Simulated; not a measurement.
Below is the output of a Python script on the program, Python API that makes a ladder of methods at one geometry of C2H7ClSi2, SMILES Cl[SiH2][SiH]1CC1. Write a script that gives it. Settings (for the species named): Hartree-Fock, cc-pVDZ basis, multiplicity 1. The script varies functional: hf, lda, pbe, revpbe, b3lyp.

```xyz
12

Cl   -2.4866    1.1867    0.8171
Si   -0.5746    1.3837    1.3695
Si    0.6860   -0.1673    0.3637
C     0.5336   -0.3653   -1.4585
C    -0.0609   -1.5060   -0.6409
H    -0.5483    1.2665    2.8505
H    -0.1111    2.7689    1.0256
H     2.1848   -0.3545    0.7300
H    -0.2498    0.3131   -1.8737
H     1.3651   -0.5366   -2.0059
H    -1.1476   -1.6087   -0.5103
H     0.4863   -2.4357   -0.6330
```

```console
$ python methods.py
functional    E (Ha)        dipole (D)   HOMO (eV)  LUMO (eV)
hf           -1117.162672     1.042      -9.213      2.867
lda          -1115.011151     0.823      -5.783     -1.503
pbe          -1118.991979     0.808      -5.688     -1.292
revpbe       -1119.367460     0.808      -5.650     -1.201
b3lyp        -1119.648445     0.827      -6.544     -0.595
```

One script that gives this output:

Script `methods.py`:
```python
"""C2H7ClSi2 at several levels of theory."""

from pathlib import Path

import dft as az
import numpy as np

c2h7clsi2 = (
    az.Crystal.molecule()
    .atom("Cl", (-2.4866, 1.1867, 0.8171))
    .atom("Si", (-0.5746, 1.3837, 1.3695))
    .atom("Si", (0.686, -0.1673, 0.3637))
    .atom("C", (0.5336, -0.3653, -1.4585))
    .atom("C", (-0.0609, -1.506, -0.6409))
    .atom("H", (-0.5483, 1.2665, 2.8505))
    .atom("H", (-0.1111, 2.7689, 1.0256))
    .atom("H", (2.1848, -0.3545, 0.73))
    .atom("H", (-0.2498, 0.3131, -1.8737))
    .atom("H", (1.3651, -0.5366, -2.0059))
    .atom("H", (-1.1476, -1.6087, -0.5103))
    .atom("H", (0.4863, -2.4357, -0.633))
)

job = c2h7clsi2.calculation().basis(gaussian="cc-pVDZ")

print("functional    E (Ha)        dipole (D)   HOMO (eV)  LUMO (eV)")
for name in ["hf", "lda", "pbe", "revpbe", "b3lyp"]:
    data = job.functional(name).forces().orbitals().run(threads=1, runs_dir="runs").report
    lines = Path(data["orbitals_path"]).read_text().splitlines()
    field_of = lambda key: [line.split("=")[1].strip() for line in lines if line.startswith(key)]
    orbitals = [(27.211386 * float(e), s, float(n)) for e, s, n in zip(field_of("Ene="), field_of("Spin="), field_of("Occup="))]
    homo = max(e for e, _, n in orbitals if n > 0.5)
    lumo = min(e for e, _, n in orbitals if n < 0.5)
    dipole = 4.803205 * np.linalg.norm(data["charge_distribution"]["dipole_moment_e_ang"])
    print(f"{name:10s} {data['free_energy_ev'] / 27.211386246:14.6f} {dipole:9.3f} {homo:11.3f} {lumo:10.3f}")
```

What to keep in mind:
- Total energies depend on the basis set; only differences at equal settings carry meaning.
- The geometry is a force-field or estimated start, not a minimum of this method, and the basis set is short of its limit. A lower total doesn't mark the better method: functionals have no common bound, and MP2 and coupled cluster aren't variational.
- b3lyp holds the VWN-RPA fit, as in Gaussian; the form of ORCA and Turbomole is b3lyp5.
- Levels such as HOMO and LUMO are orbital energies: with these approximate functionals they aren't the ionisation energy and electron affinity, and their gap isn't the fundamental gap.
- For Al to Cl the sets with a tight d function, cc-pV(X+d)Z, are usual.
- Hardware and time: 20 s on 1 thread of Arm Neoverse V2 (shared host), peak memory 0.34 GiB.
